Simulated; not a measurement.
Debugging a scan of ordered alloys across composition of Li-Os mixtures (Python API).

`li.py`
```python
"""Ordered Li-Os cells across composition, after relaxing atoms and volume at fixed cell shape."""

from collections import Counter
import logging
import sys

import dft as az
import numpy as np

logging.basicConfig(stream=sys.stdout, format="[%(levelname)s] %(message)s")
log = logging.getLogger("run")
log.setLevel(logging.INFO)

SCF_TOL = 1e-09
KSPACING = 0.14
SMEARING = "gaussian"
SMEARING_WIDTH = 0.1


def bcc(a_site, a):
    return (
        az.Lattice.bcc(a)
        .space_group(229)
        .atom(a_site, (0, 0, 0))
        .primitive()
    )

A_FIRST, A_LAST = 3.51, 3.04


def solve(name, crystal):
    calc = (
        crystal.calculation()
        .scf(tolerance=SCF_TOL)
        .basis(34 * az.Ry)
        .functional(az.Functional.PBESOL)
        .kpoints(spacing=KSPACING)
        .occupations(SMEARING, width=SMEARING_WIDTH)
        .band_table()
    )
    calc = calc.relax(force_tolerance=0.03, max_steps=30, fix_cell=["shape"])
    return calc.run(threads=1, pin="off")


def volume_per_atom(outcome):
    return abs(np.linalg.det(outcome.lattice.cell_ang)) / len(outcome.lattice.sites)


def counts(outcome):
    return Counter(site.symbol for site in outcome.lattice.sites)

# ordered cells: the first k mixed sites take the second element
phases = {}
for k in range(2 + 1):
    a = A_FIRST + (A_LAST - A_FIRST) * k / 2
    cell = bcc("Li", a).conventional().resolved()
    sites = [site.position for site in cell.sites if site.symbol == "Li"]
    for position in sites[:k]:
        cell = cell.substitution("Os", at=position, replaces="Li")
    phases[f"Li{2 - k}Os{k}"] = cell.resolved()

done = {name: solve(name, crystal) for name, crystal in phases.items()}

# mixing quantities against the straight line between the end members, both on this lattice
x = {name: counts(o)["Os"] / (counts(o)["Li"] + counts(o)["Os"]) for name, o in done.items()}
first, last = min(x, key=x.get), max(x, key=x.get)
energy = {name: o.report()["energy_sigma0_ev"] / len(o.lattice.sites) for name, o in done.items()}
volume = {name: volume_per_atom(o) for name, o in done.items()}
rows = []
for name in sorted(done, key=x.get):
    line = lambda table: (1 - x[name]) * table[first] + x[name] * table[last]
    rows.append((name, x[name], 1000 * (energy[name] - line(energy)), volume[name], 100 * (volume[name] / line(volume) - 1)))
log.info("      cell       x(Os)  E_mix (meV/atom)  V (A^3/atom)  excess V (%)")
for row in rows:
    log.info(f"{str(row[0]):>10}  {row[1]:10.3f}  {row[2]:+16.1f}  {row[3]:12.3f}  {row[4]:+12.2f}")
```

```console
$ python li.py
DeckWarning: relax.cell: scf.convergence.dr2_threshold = 1e-9 eV is looser than the 2e-10 eV advised for a relaxation that steers and ends on the stress (1e-10 eV for each atom of the cell: 2). What an SCF threshold leaves in a stress goes as its square root, and in the free energy as the threshold itself, and one threshold admits the most on a small cell: of the crystals measured, under no hybrid functional and no lock of the moments, on runs that ended without the residual-converged pass, on stresses that held no estimate of that error, the worst erred by over 100 MPa in a component at 1e-7 eV an atom and by under 5 at 1e-10. Set scf.convergence.dr2_threshold to 2e-10 eV or tighter. The threshold is an SCF's pass mark: one that does not reach it within its budget of iterations ends unconverged, or closes short of it on a stop that the run arms, and scf.convergence.dr2_threshold's page says what that costs each kind of run
Traceback (most recent call last):
  File "li.py", line 67, in <module>
    energy = {name: o.report()["energy_sigma0_ev"] / len(o.lattice.sites) for name, o in done.items()}
                    ~~~~~~~~^^
TypeError: 'dict' object is not callable
$ echo $?
1
```
(Warnings from the package without file and line.)

What is wrong, and how is it mended?

The fault: report is a dict, not a method. The correction:

```diff
--- before
+++ after
@@ -66,3 +66,3 @@
 first, last = min(x, key=x.get), max(x, key=x.get)
-energy = {name: o.report()["energy_sigma0_ev"] / len(o.lattice.sites) for name, o in done.items()}
+energy = {name: o.report["energy_sigma0_ev"] / len(o.lattice.sites) for name, o in done.items()}
 volume = {name: volume_per_atom(o) for name, o in done.items()}
```

The mended script runs so:

```console
$ python li.py
DeckWarning: relax.cell: scf.convergence.dr2_threshold = 1e-9 eV is looser than the 2e-10 eV advised for a relaxation that steers and ends on the stress (1e-10 eV for each atom of the cell: 2). What an SCF threshold leaves in a stress goes as its square root, and in the free energy as the threshold itself, and one threshold admits the most on a small cell: of the crystals measured, under no hybrid functional and no lock of the moments, on runs that ended without the residual-converged pass, on [...]
[INFO]       cell       x(Os)  E_mix (meV/atom)  V (A^3/atom)  excess V (%)
[INFO]     Li2Os0       0.000              +0.0        20.150         +0.00
[INFO]     Li1Os1       0.500            +400.5        11.569        -32.93
[INFO]     Li0Os2       1.000              +0.0        14.349         +0.00
```
(Warnings from the package without file and line, shortened.)

Reading the output:
- The run is spin-unpolarised.
- Atoms and volume are relaxed with the cell's shape held, which in cells of lower than cubic symmetry can hide stresses and shift volumes.
- Spin-orbit coupling, which matters for elements this heavy, is left out.
- These are small ordered cells, with both end members on the same lattice, which need not be their own; they aren't random solutions. Differences under about 40 meV an atom lie within the error of mesh and functional.
- The cells are prototypes set up for this calculation and needn't exist.
- The whole script took 23 s on 1 thread of AMD EPYC 9R45 96-Core Processor (Zen 5), on a shared host, peak memory 0.5 GiB.
